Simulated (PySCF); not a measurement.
**One shape, several levels: C5H8N2 (2-ethylimidazole)**

We compute a comparison of 6 runs (BHLYP/6-31G*, M06-2X/6-31G*, M06-L/6-31G*, PBE0/6-31G*, r2SCAN/6-31G*, wB97X/6-31G*) of C5H8N2 (2-ethylimidazole). Input form: a Python script.

The results are computed with PySCF 2.14.0.

## 1. The system as given

C5H8N2: 15 atoms, total charge 0, spin state singlet. SMILES: `CCc1ncc[nH]1`. The C1–H8 distance was set to 2.394 Å, away from the relaxed value. At this shape a bond of the SMILES string is far longer than usual.

Bond lengths: C1–C2 1.531 Å, C2–C3 1.488 Å, C3–N4 1.306 Å, N4–C5 1.359 Å, C5–C6 1.363 Å, C3–N7 1.361 Å, C6–N7 1.369 Å, C1–H9 1.087 Å, C1–H10 1.087 Å, C2–H11 1.090 Å, C2–H12 1.093 Å, C5–H13 1.071 Å, C6–H14 1.070 Å, N7–H15 1.006 Å. Some angles: C1–C2–C3 111.1°, C2–C3–N4 126.1°, C2–C3–N7 123.0°, N4–C3–N7 110.9°, C3–N4–C5 106.3°, N4–C5–C6 110.1°, C5–C6–N7 105.6°, C3–N7–C6 107.1°, C1–C2–H11 109.4°, C1–C2–H12 109.8°.

## 2. The energy at BHLYP/6-31G(d) (spherical functions) (run 1)

The input, geometry.xyz:

```xyz
15
C5H8N2
C      1.528191    -0.912734     1.933854
C      2.007991    -1.179744     0.504944
C      1.591021    -0.085694    -0.412756
N      2.299651     0.964836    -0.728126
C      1.523811     1.715916    -1.553996
C      0.318681     1.109186    -1.744326
N      0.368031    -0.043994    -1.008506
H     -0.861230    -0.785530     2.021260
H      1.936431     0.029136     2.289984
H      1.856411    -1.709454     2.597004
H      3.096261    -1.236634     0.492764
H      1.602261    -2.130574     0.149834
H      1.885371     2.640336    -1.956516
H     -0.541719     1.383536    -2.318966
H     -0.364669    -0.729954    -0.933916
```

The input, input.py:

```python
from pyscf import gto, dft

mol = gto.Mole()
mol.atom = 'geometry.xyz'
mol.max_memory = 1860
mol.charge = 0
mol.verbose = 4
mol.spin = 0
mol.basis = '6-31g*'
mol.build()

myscf = dft.RKS(mol)
myscf.xc = 'bhandhlyp'
myscf.conv_tol = 1e-10
myscf.grids.level = 5
myscf.kernel()
if not myscf.converged:
    myscf = myscf.newton().run(myscf.mo_coeff, myscf.mo_occ)

e_tot = myscf.e_tot
print(f'total energy: {e_tot:.8f} hartree')
```

Launch:

```sh
$ OMP_NUM_THREADS=1 python input.py
```

Standard output:

```text
PySCF version 2.14.0

[... 87 lines left out ...]
converged SCF energy = -304.464447112797
total energy: -304.46444711 hartree
```

Run time: 50 s. Hardware: 1 thread of Intel Xeon at 2.70GHz, shared host; peak memory 0.64 GiB.

## 3. A single-point energy at M06-2X/6-31G(d) (spherical functions) (run 2)

The input, run.py:

```python
from pyscf import gto, dft

mol = gto.M(
    atom='''
C      2.887862    -1.724817     3.654454
C      3.794553    -2.229393     0.954206
C      3.006594    -0.161938    -0.779996
N      4.345711     1.823276    -1.375959
C      2.879585     3.242611    -2.936627
C      0.602220     2.096058    -3.296298
N      0.695478    -0.083137    -1.905800
H     -1.627489    -1.484437     3.819628
H      3.659324     0.055059     4.327443
H      3.508108    -3.230400     4.907626
H      5.851085    -2.336900     0.931189
H      3.027834    -4.026201     0.283145
H      3.562835     4.989512    -3.697279
H     -1.023701     2.614504    -4.382211
H     -0.689125    -1.379413    -1.764845
''',
    basis='6-31g*',
    unit='bohr',
    max_memory=1860,
    verbose=3,
)

mf = dft.RKS(mol)
mf.xc = 'm06-2x'
mf.grids.level = 5
mf.conv_tol = 1e-10
mf.kernel()
if not mf.converged:
    mf = mf.newton().run(mf.mo_coeff, mf.mo_occ)

e_final = mf.e_tot
print('E(%s) = %.9f' % ('M06-2X', e_final))
```

Launch:

```sh
$ OMP_NUM_THREADS=1 python run.py
```

Standard output:

```text
converged SCF energy = -304.522671084628
E(M06-2X) = -304.522671085
```

Run time: 88 s. Hardware: 1 thread of Intel Xeon at 2.70GHz, shared host; peak memory 0.69 GiB.

Runs 3 to 5 aren't shown in full; the table further down has their settings and results.

## 4. A single-point energy at wB97X/6-31G(d) (spherical functions) (run 6)

The input, job.py:

```python
from pyscf import gto, dft

mol = gto.M(
    atom='''
C    1.528191  -0.912734   1.933854
C    2.007991  -1.179744   0.504944
C    1.591021  -0.085694  -0.412756
N    2.299651   0.964836  -0.728126
C    1.523811   1.715916  -1.553996
C    0.318681   1.109186  -1.744326
N    0.368031  -0.043994  -1.008506
H   -0.861230  -0.785530   2.021260
H    1.936431   0.029136   2.289984
H    1.856411  -1.709454   2.597004
H    3.096261  -1.236634   0.492764
H    1.602261  -2.130574   0.149834
H    1.885371   2.640336  -1.956516
H   -0.541719   1.383536  -2.318966
H   -0.364669  -0.729954  -0.933916
''',
    max_memory=1860,
    charge=0,
    spin=0,
    verbose=4,
    basis='6-31g*',
)

ks = dft.RKS(mol)
ks.xc = 'wb97x'
ks.conv_tol = 1e-10
ks.grids.level = 5
ks.kernel()
if not ks.converged:
    ks = ks.newton().run(ks.mo_coeff, ks.mo_occ)

etot = ks.e_tot
print('E(%s) = %.9f' % ('WB97X', etot))
```

Launch:

```sh
$ OMP_NUM_THREADS=1 python job.py
```

Standard output:

```text
PySCF version 2.14.0

[... 86 lines left out ...]
converged SCF energy = -304.578484263076
E(WB97X) = -304.578484263
```

It took 82 s on 1 thread of Intel Xeon at 2.70GHz, shared host; peak memory 0.64 GiB.

## 5. The series

| run | level | energy (Eh) | dipole moment (D) | HOMO energy (eV) | LUMO energy (eV) | wall time |
| --- | --- | --- | --- | --- | --- | --- |
| 1 | BHLYP/6-31G* (spherical functions) | -304.464447 | 2.32 | -7.06 | -1.76 | 50 s |
| 2 | M06-2X/6-31G* (spherical functions) | -304.522671 | 2.43 | -7.33 | -1.90 | 88 s |
| 3 | M06-L/6-31G* (spherical functions) | -304.629887 | 2.32 | -5.31 | -3.59 | 91 s |
| 4 | PBE0/6-31G* (spherical functions) | -304.309286 | 2.38 | -6.19 | -2.75 | 49 s |
| 5 | r2SCAN/6-31G* (spherical functions) | -304.489920 | 2.35 | -5.32 | -3.57 | 95 s |
| 6 | wB97X/6-31G* (spherical functions) | -304.578484 | 2.37 | -8.46 | -0.67 | 82 s |

## 6. Summary of results

| quantity | value |
| --- | --- |
| run 6: total energy | -304.57848 Eh |
| run 6: dipole moment | 2.37 D |
| run 6: HOMO energy | -8.46 eV |
| run 6: LUMO energy | -0.67 eV |
| run 6: HOMO–LUMO gap | 7.79 eV |

**Reading.** The dipole moment (its size) runs from 2.32 D (M06-L/6-31G*) to 2.43 D (M06-2X/6-31G*). The HOMO–LUMO gap runs from 1.72 eV (M06-L/6-31G*) to 7.79 eV (wB97X/6-31G*). Totals of different functionals can't be ranked against each other. In runs 1, 2, 3, 4, 5, 6 a closed-shell determinant meets a far-stretched bond, which it describes badly. All runs together took 7.6 min, the longest 95 s.
